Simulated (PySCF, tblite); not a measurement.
**C4H13FSSi2, a solvent cluster: infrared bands, interaction energy, NMR shifts and core binding energies**

Wanted: the infrared bands, interaction energy, NMR shifts and core binding energies for `CS[SiH2][SiH2]C1CC1` with `F`.

Computed with tblite 0.8.0 and PySCF 2.14.0; each step states its level. No surroundings beyond the atoms listed, unless a continuum is named. Atoms count from 0, parts from 1.

### 1 The system as given

21 atoms, charge 0, multiplicity 1; geometry: rigid parts in contact. Parts: 1 = atoms 0–18, `CS[SiH2][SiH2]C1CC1`, charge 0; 2 = atoms 19–20, `F`, charge 0.

### 2 Search for minima with GFN2-xTB

The job: settings as JSON, then the geometry in Å.

```
{"job": {"kind": "dock", "xc": "GFN2-xTB", "basis": "xTB"}, "charge": 0, "multiplicity": 1, "parts": [{"atoms": "0-18", "charge": 0, "multiplicity": 1}, {"atoms": "19-20", "charge": 0, "multiplicity": 1}]}
C      3.831980     1.130474    -0.556829
S      2.230768     0.527870    -1.165584
Si     1.492974    -0.435730     0.616377
Si    -0.553084    -1.381786     0.132137
C     -1.780160    -0.081407    -0.462243
C     -2.625795     0.665917     0.531689
C     -3.257893    -0.339431    -0.370744
H      3.672013     1.817577     0.268440
H      4.439154     0.288793    -0.238146
H      4.312652     1.644996    -1.382067
H      1.545831     0.611379     1.644041
H      2.554181    -1.376293     0.993012
H     -1.082930    -1.988129     1.362778
H     -0.487046    -2.451121    -0.872930
H     -1.464272     0.498362    -1.322753
H     -2.527246     0.417542     1.578460
H     -2.822899     1.713289     0.354782
H     -3.585294    -1.273673     0.060525
H     -3.892936     0.011371    -1.170944
F     -0.220567     2.098669    -1.967747
H      0.579814     1.965486    -2.427262
```

Method: GFN2-xTB search for minima from random contacts, gas phase.

The run is started by

```bash
$ OMP_NUM_THREADS=1 python cluster_run.py task.json out
```

The driver reads the jobs from task.json and runs them one after another.

The program printed:

```text
step      E/eV     max force
  0    -723.65675    0.421
  1    -723.66250    0.395
  2    -723.67735    0.444
  3    -723.68914    0.486
  4    -723.70876    0.593
  5    -723.73065    0.636
  6    -723.75814    0.366
  7    -723.77306    0.253
  8    -723.78448    0.301
  9    -723.79356    0.271
 10    -723.80021    0.182
 11    -723.78981    1.254
 12    -723.80477    0.246
 13    -723.80691    0.102
 14    -723.80840    0.114
 15    -723.81219    0.096
 16    -723.81350    0.101
 17    -723.81619    0.093
 18    -723.81749    0.101
 19    -723.81948    0.131
 20    -723.82160    0.134
 21    -723.82373    0.088
 22    -723.82512    0.098
 23    -723.82602    0.084
 24    -723.82677    0.069
 25    -723.82760    0.073
 26    -723.82835    0.056
 27    -723.82889    0.051
 28    -723.82927    0.048
 29    -723.82965    0.067
 30    -723.83006    0.068
 31    -723.83040    0.050
 32    -723.83065    0.034
 33    -723.83088    0.047
 34    -723.83120    0.070
 35    -723.83164    0.084
 36    -723.83215    0.072
 37    -723.83266    0.065
 38    -723.83314    0.070
 39    -723.83368    0.077
 40    -723.83437    0.095
 41    -723.83517    0.079
 42    -723.83599    0.084
 43    -723.83688    0.072
 44    -723.83784    0.092
 45    -723.83869    0.098
 46    -723.83932    0.069
 47    -723.83980    0.062
 48    -723.84031    0.062
 49    -723.84098    0.072
 50    -723.84173    0.077
 51    -723.84223    0.045
 52    -723.84271    0.123
 53    -723.84313    0.082
 54    -723.84376    0.042
 55    -723.84403    0.045
 56    -723.84457    0.048
 57    -723.84495    0.043
 58    -723.84539    0.042
 59    -723.84564    0.036
 60    -723.84579    0.038
 61    -723.84594    0.034
 62    -723.84613    0.032
 63    -723.84634    0.037
 64    -723.84650    0.032
 65    -723.84662    0.028
 66    -723.84674    0.027
 67    -723.84690    0.044
 68    -723.84712    0.051
 69    -723.84734    0.041
 70    -723.84753    0.034
 71    -723.84773    0.036
 72    -723.84796    0.048
 73    -723.84831    0.056
 74    -723.84856    0.039
 75    -723.84871    0.025
 76    -723.84881    0.022
 77    -723.84892    0.030
 78    -723.84905    0.035
 79    -723.84917    0.029
 80    -723.84927    0.025
 81    -723.84935    0.025
 82    -723.84943    0.027
 83    -723.84953    0.028
 84    -723.84964    0.024
 85    -723.84975    0.028
 86    -723.84985    0.028
 87    -723.84996    0.030
 88    -723.85008    0.032
 89    -723.85018    0.026
 90    -723.85026    0.019
 91    -723.85033    0.023
 92    -723.85043    0.029
 93    -723.85056    0.030
 94    -723.85068    0.026
 95    -723.85078    0.021
 96    -723.85085    0.022
 97    -723.85093    0.021
 98    -723.85100    0.019
 99    -723.85106    0.014

distinct minima (kcal/mol above the lowest): 0.00 0.47 5.12 6.33
binding energy -7.429 kcal/mol
```

The steps of the relaxation:

```csv
step,energy from step 0 (eV),largest force (eV/Å)
0,0.0000,0.4209
4,-0.0520,0.5929
8,-0.1277,0.3011
12,-0.1480,0.2458
16,-0.1567,0.1007
20,-0.1649,0.1343
24,-0.1700,0.0685
28,-0.1725,0.0477
32,-0.1739,0.0340
36,-0.1754,0.0725
40,-0.1776,0.0953
44,-0.1811,0.0925
48,-0.1836,0.0610
52,-0.1860,0.1225
56,-0.1878,0.0478
60,-0.1890,0.0377
64,-0.1898,0.0324
68,-0.1904,0.0515
72,-0.1912,0.0471
76,-0.1921,0.0221
80,-0.1925,0.0246
84,-0.1929,0.0243
88,-0.1933,0.0323
92,-0.1937,0.0285
96,-0.1941,0.0220
99,-0.1943,0.0146
```

Close pairs (by a distance rule), those that changed most:

```csv
bond,before (Å),after (Å),change (Å)
S1–Si2,2.156,2.181,+0.025
F19–H20,0.932,0.955,+0.022
Si2–Si3,2.306,2.313,+0.007
Si3–C4,1.884,1.881,-0.003
C0–S1,1.816,1.817,+0.002
C5–H16,1.080,1.079,-0.001
C5–C6,1.492,1.491,-0.001
C4–C5,1.504,1.505,+0.001
```

Contacts between the parts in the structure taken on (a selection, picked against the atoms' radii; other short pairs can be missing):

```csv
atoms,distance (Å),kind (by distance and angle),angle (°)
H20···S1,2.07,hydrogen bond,168
```

Minima and a leading contact of each: 0.00 kcal/mol, H20···S1 2.07 Å (hydrogen bond); 0.47 kcal/mol, H20···S1 2.07 Å (hydrogen bond); 5.12 kcal/mol, Si3···H20 2.75 Å (inside the van der Waals sum); 6.33 kcal/mol, H15···F19 2.66 Å (at van der Waals distance).

### 3 Harmonic vibrations: GFN2-xTB

The job: settings as JSON, then the geometry in Å.

```
{"job": {"kind": "ir", "xc": "GFN2-xTB", "basis": "xTB"}, "charge": 0, "multiplicity": 1, "parts": [{"atoms": "0-18", "charge": 0, "multiplicity": 1}, {"atoms": "19-20", "charge": 0, "multiplicity": 1}]}
C      3.737128     1.184499    -0.643347
S      2.325614     0.237329    -1.286563
Si     1.427002    -0.460189     0.574345
Si    -0.602557    -1.440277     0.055028
C     -1.830728    -0.118850    -0.479258
C     -2.602979     0.643376     0.563316
C     -3.307394    -0.341444    -0.306017
H      3.385790     1.940379     0.052036
H      4.424972     0.504766    -0.150538
H      4.221947     1.651146    -1.494279
H      1.414547     0.764152     1.383464
H      2.489353    -1.288587     1.153349
H     -1.086272    -2.085413     1.284908
H     -0.509700    -2.478011    -0.980170
H     -1.556270     0.460709    -1.352976
H     -2.454390     0.387917     1.602426
H     -2.779294     1.695162     0.397630
H     -3.637697    -1.268765     0.137747
H     -3.971358     0.030003    -1.071913
F      0.285492     2.343479    -1.966979
H      0.986042     1.702773    -1.867218
```

Level: GFN2-xTB harmonic vibrations, gas phase.

The program printed:

```text
mode    cm-1     km/mol
  1     -19.8      1.09
  2      20.0      0.74
  3      37.5      3.03
  4      43.3      3.27
  5      51.3      2.21
  6      78.8      0.51
  7     108.9      0.28
  8     118.6      0.75
  9     177.9      0.81
 10     199.7      6.93
 11     242.0      2.51
 12     261.7      4.57
 13     365.9     29.37
 14     412.5     94.80
 15     444.2      4.89
 16     505.9      3.57
 17     538.0    182.30
 18     560.2     70.12
 19     566.6     43.70
 20     587.5     30.61
 21     660.2    644.66
 22     677.9    221.75
 23     710.9    146.04
 24     726.9     14.75
 25     789.5    215.15
 26     809.6      5.27
 27     823.7    170.37
 28     847.4      8.02
 29     952.6      0.15
 30     957.2      0.68
 31     958.8     10.58
 32    1001.0     33.92
 33    1024.1     11.38
 34    1068.2      1.19
 35    1072.0      0.36
 36    1105.2      0.56
 37    1157.7      0.34
 38    1243.1      0.24
 39    1325.5      3.39
 40    1343.9     13.36
 41    1447.3      0.08
 42    1449.6      5.23
 43    1455.8      8.23
 44    1488.6      2.92
 45    2190.5    365.99
 46    2197.9     68.88
 47    2213.0    452.02
 48    2231.9    166.85
 49    3031.4      4.31
 50    3038.0      7.90
 51    3040.3     14.22
 52    3058.9      1.78
 53    3076.9     15.62
 54    3084.8     25.32
 55    3089.8     20.87
 56    3104.3     45.14
 57    3209.6    756.48
```

The strongest bands and the atoms that carry them:

```csv
cm⁻¹,km/mol,atoms
660,644.7,"H12 42 %, H10 15 %, H13 14 %"
678,221.8,"Si3 27 %, C4 23 %, H11 10 %"
790,215.2,"H12 43 %, H13 39 %"
2190,366.0,H12 93 %
2213,452.0,"H13 58 %, H11 21 %, H10 15 %"
3210,756.5,H20 95 %
```

Strongest bands of the parts alone (cm⁻¹, km/mol): part 1: 658 (697), 2190 (349), 2208 (390); part 2: 3763 (72).

On forming the cluster at 298.15 K and 1 atm (harmonic, kcal/mol): zero-point energy +1.17, all enthalpy terms beyond the electronic energy +0.22, −TΔS +10.28. 1 imaginary mode is left out of these sums, so they are rough.

### 4 Counterpoise and decomposition: PBE0-D3(BJ)/def2-SVP

The job, as its differences from that of step 3:

```diff
@@ -1,2 +1,2 @@
-{"job": {"kind": "ir", "xc": "GFN2-xTB", "basis": "xTB"}, "charge": 0, "multiplicity": 1, "parts": [{"atoms": "0-18", "charge": 0, "multiplicity": 1}, {"atoms": "19-20", "charge": 0, "multiplicity": 1}]}
+{"job": {"kind": "inter", "xc": "PBE0", "basis": "def2-SVP", "disp": "d3bj", "pairs": false}, "charge": 0, "multiplicity": 1, "parts": [{"atoms": "0-18", "charge": 0, "multiplicity": 1}, {"atoms": "19-20", "charge": 0, "multiplicity": 1}]}
 C      3.737128     1.184499    -0.643347
```

Method: PBE0-D3(BJ)/def2-SVP interaction energy, counterpoise and uncorrected, gas phase.

The program printed:

```text
part 1, own basis, geometry of the cluster
coarse grid: 16656 points
cycle   1  E = -1135.6438733310  dE =  4.850e-01  |g| = 3.533e-01  |ddm| = 4.223e+00
cycle   2  E = -1135.6329432292  dE =  1.093e-02  |g| = 4.116e-01  |ddm| = 9.780e-01
cycle   3  E = -1135.6823479627  dE = -4.940e-02  |g| = 3.900e-02  |ddm| = 5.431e-01
cycle   4  E = -1135.6827298350  dE = -3.819e-04  |g| = 1.470e-02  |ddm| = 6.566e-02
cycle   5  E = -1135.6827880703  dE = -5.824e-05  |g| = 4.804e-03  |ddm| = 2.446e-02
cycle   6  E = -1135.6827940160  dE = -5.946e-06  |g| = 8.934e-04  |ddm| = 5.659e-03
final grid: 144896 points
cycle   7  E = -1135.8125882169  dE = -2.649e-05  |g| = 8.399e-03  |ddm| = 3.201e-02
cycle   8  E = -1135.8125773864  dE =  1.083e-05  |g| = 1.052e-02  |ddm| = 1.897e-02
cycle   9  E = -1135.8126071243  dE = -2.974e-05  |g| = 4.908e-04  |ddm| = 1.086e-02
cycle  10  E = -1135.8126071999  dE = -7.558e-08  |g| = 1.384e-04  |ddm| = 8.688e-04
cycle  11  E = -1135.8126072054  dE = -5.464e-09  |g| = 4.189e-05  |ddm| = 2.201e-04
cycle  12  E = -1135.8126072059  dE = -5.357e-10  |g| = 8.659e-06  |ddm| = 6.576e-05
converged SCF energy = -1135.8126072059

part 2, own basis, geometry of the cluster
coarse grid: 1712 points
cycle   1  E = -100.1984266392  dE = -5.867e-02  |g| = 5.317e-01  |ddm| = 9.829e-01
cycle   2  E = -100.1795620565  dE =  1.886e-02  |g| = 6.585e-01  |ddm| = 6.656e-01
cycle   3  E = -100.2463546215  dE = -6.679e-02  |g| = 1.622e-02  |ddm| = 3.553e-01
cycle   4  E = -100.2463923060  dE = -3.768e-05  |g| = 2.780e-03  |ddm| = 8.849e-03
cycle   5  E = -100.2463933986  dE = -1.093e-06  |g| = 1.686e-04  |ddm| = 1.405e-03
final grid: 16976 points
cycle   6  E = -100.2571530631  dE = -9.888e-06  |g| = 1.417e-03  |ddm| = 5.966e-03
cycle   7  E = -100.2571529658  dE =  9.732e-08  |g| = 1.664e-03  |ddm| = 1.597e-03
cycle   8  E = -100.2571533900  dE = -4.242e-07  |g| = 3.321e-05  |ddm| = 8.841e-04
cycle   9  E = -100.2571533902  dE = -1.999e-10  |g| = 3.863e-06  |ddm| = 2.366e-05
converged SCF energy = -100.2571533902

part 1, own basis, relaxed alone
coarse grid: 16656 points
cycle   1  E = -1135.6466815894  dE =  5.014e-01  |g| = 3.497e-01  |ddm| = 4.228e+00
cycle   2  E = -1135.6359313614  dE =  1.075e-02  |g| = 4.077e-01  |ddm| = 9.509e-01
cycle   3  E = -1135.6840393043  dE = -4.811e-02  |g| = 3.892e-02  |ddm| = 5.295e-01
cycle   4  E = -1135.6844183206  dE = -3.790e-04  |g| = 1.422e-02  |ddm| = 6.254e-02
cycle   5  E = -1135.6844709635  dE = -5.264e-05  |g| = 4.740e-03  |ddm| = 2.297e-02
cycle   6  E = -1135.6844767176  dE = -5.754e-06  |g| = 8.661e-04  |ddm| = 5.606e-03
final grid: 144896 points
cycle   7  E = -1135.8142547072  dE = -2.638e-05  |g| = 8.481e-03  |ddm| = 3.202e-02
cycle   8  E = -1135.8142438195  dE =  1.089e-05  |g| = 1.060e-02  |ddm| = 1.918e-02
cycle   9  E = -1135.8142739918  dE = -3.017e-05  |g| = 4.936e-04  |ddm| = 1.089e-02
cycle  10  E = -1135.8142740674  dE = -7.554e-08  |g| = 1.401e-04  |ddm| = 8.823e-04
cycle  11  E = -1135.8142740731  dE = -5.688e-09  |g| = 4.130e-05  |ddm| = 2.267e-04
cycle  12  E = -1135.8142740736  dE = -5.107e-10  |g| = 9.025e-06  |ddm| = 6.409e-05
converged SCF energy = -1135.8142740736

part 2, own basis, relaxed alone
coarse grid: 1712 points
cycle   1  E = -100.2018466729  dE = -4.569e-02  |g| = 5.287e-01  |ddm| = 1.002e+00
cycle   2  E = -100.1858940925  dE =  1.595e-02  |g| = 6.402e-01  |ddm| = 6.503e-01
cycle   3  E = -100.2483824297  dE = -6.249e-02  |g| = 1.597e-02  |ddm| = 3.440e-01
cycle   4  E = -100.2484188651  dE = -3.644e-05  |g| = 2.503e-03  |ddm| = 8.716e-03
cycle   5  E = -100.2484197539  dE = -8.889e-07  |g| = 1.434e-04  |ddm| = 1.283e-03
final grid: 16976 points
cycle   6  E = -100.2582033976  dE = -8.680e-06  |g| = 2.312e-03  |ddm| = 6.549e-03
cycle   7  E = -100.2582031262  dE =  2.714e-07  |g| = 2.699e-03  |ddm| = 2.554e-03
cycle   8  E = -100.2582042297  dE = -1.104e-06  |g| = 4.412e-05  |ddm| = 1.417e-03
cycle   9  E = -100.2582042300  dE = -2.965e-10  |g| = 8.011e-06  |ddm| = 2.721e-05
converged SCF energy = -100.2582042300

cluster
final grid: 161872 points
cycle   1  E = -1236.0881584092  dE = -1.889e-02  |g| = 5.563e-02  |ddm| = 9.026e-01
cycle   2  E = -1236.0885119950  dE = -3.536e-04  |g| = 4.971e-02  |ddm| = 1.773e-01
cycle   3  E = -1236.0892438448  dE = -7.318e-04  |g| = 8.704e-03  |ddm| = 7.774e-02
cycle   4  E = -1236.0892601878  dE = -1.634e-05  |g| = 3.237e-03  |ddm| = 1.214e-02
cycle   5  E = -1236.0892629351  dE = -2.747e-06  |g| = 6.201e-04  |ddm| = 5.335e-03
cycle   6  E = -1236.0892630419  dE = -1.069e-07  |g| = 1.703e-04  |ddm| = 9.975e-04
cycle   7  E = -1236.0892630498  dE = -7.909e-09  |g| = 3.550e-05  |ddm| = 2.462e-04
cycle   8  E = -1236.0892630502  dE = -3.483e-10  |g| = 1.082e-05  |ddm| = 5.973e-05
converged SCF energy = -1236.0892630502

part 1 in the basis of the cluster
final grid: 161872 points
cycle   1  E = -1135.8143141903  dE = -1.715e-03  |g| = 5.954e-03  |ddm| = 2.228e-01
cycle   2  E = -1135.8143316386  dE = -1.745e-05  |g| = 3.639e-03  |ddm| = 2.673e-02
cycle   3  E = -1135.8143356327  dE = -3.994e-06  |g| = 1.292e-03  |ddm| = 7.868e-03
cycle   4  E = -1135.8143361743  dE = -5.415e-07  |g| = 3.370e-04  |ddm| = 2.754e-03
cycle   5  E = -1135.8143362126  dE = -3.832e-08  |g| = 4.380e-05  |ddm| = 5.499e-04
cycle   6  E = -1135.8143362130  dE = -4.516e-10  |g| = 2.206e-05  |ddm| = 8.491e-05
converged SCF energy = -1135.8143362130

part 2 in the basis of the cluster
final grid: 161872 points
cycle   1  E = -100.2617814487  dE = -4.628e-03  |g| = 2.014e-02  |ddm| = 5.798e-01
cycle   2  E = -100.2617993341  dE = -1.789e-05  |g| = 2.176e-02  |ddm| = 3.700e-02
cycle   3  E = -100.2618723771  dE = -7.304e-05  |g| = 1.879e-03  |ddm| = 1.608e-02
cycle   4  E = -100.2618730412  dE = -6.640e-07  |g| = 6.671e-05  |ddm| = 2.222e-03
cycle   5  E = -100.2618730419  dE = -7.700e-10  |g| = 1.136e-05  |ddm| = 6.708e-05
converged SCF energy = -100.2618730419

Interaction energy (kcal/mol)
  counterpoise       -9.434
  uncorrected       -13.486
  dispersion part    -1.243
  deformation         1.723
  binding            -7.711

Decomposition of the uncorrected value (kcal/mol)
  electrostatic     -11.869
  Pauli              12.173
  orbital           -12.547
  dispersion         -1.243

Charge of each part in the cluster: 0.043 -0.043
```

Wall time 94 s (1 thread of Arm Neoverse N1, shared host); peak memory 0.64 GiB.

Contacts at this geometry (a selection, picked against the atoms' radii; other short pairs can be missing):

```csv
atoms,distance (Å),kind (by distance and angle),angle (°)
H20···S1,2.07,hydrogen bond,168
```

The decomposition goes in steps from the parts' own densities: electrostatics between them unchanged, then the rise on making their orbitals orthogonal (called Pauli here; it holds the exchange-correlation between the parts too, so it can be small or negative at long range), then orbital relaxation, then the dispersion term. Charges of the parts share the cluster's density out in proportion to the parts' own densities.

The SCF energies in the log hold no dispersion term; the tabulated energies do.

The parts:

```csv
part,SMILES,deformation (kcal/mol),HOMO alone (eV),charge in the cluster (e)
1,CS[SiH2][SiH2]C1CC1,1.06,-6.53,0.043
2,F,0.66,-10.88,-0.043
```

[end of part 1 of 4]
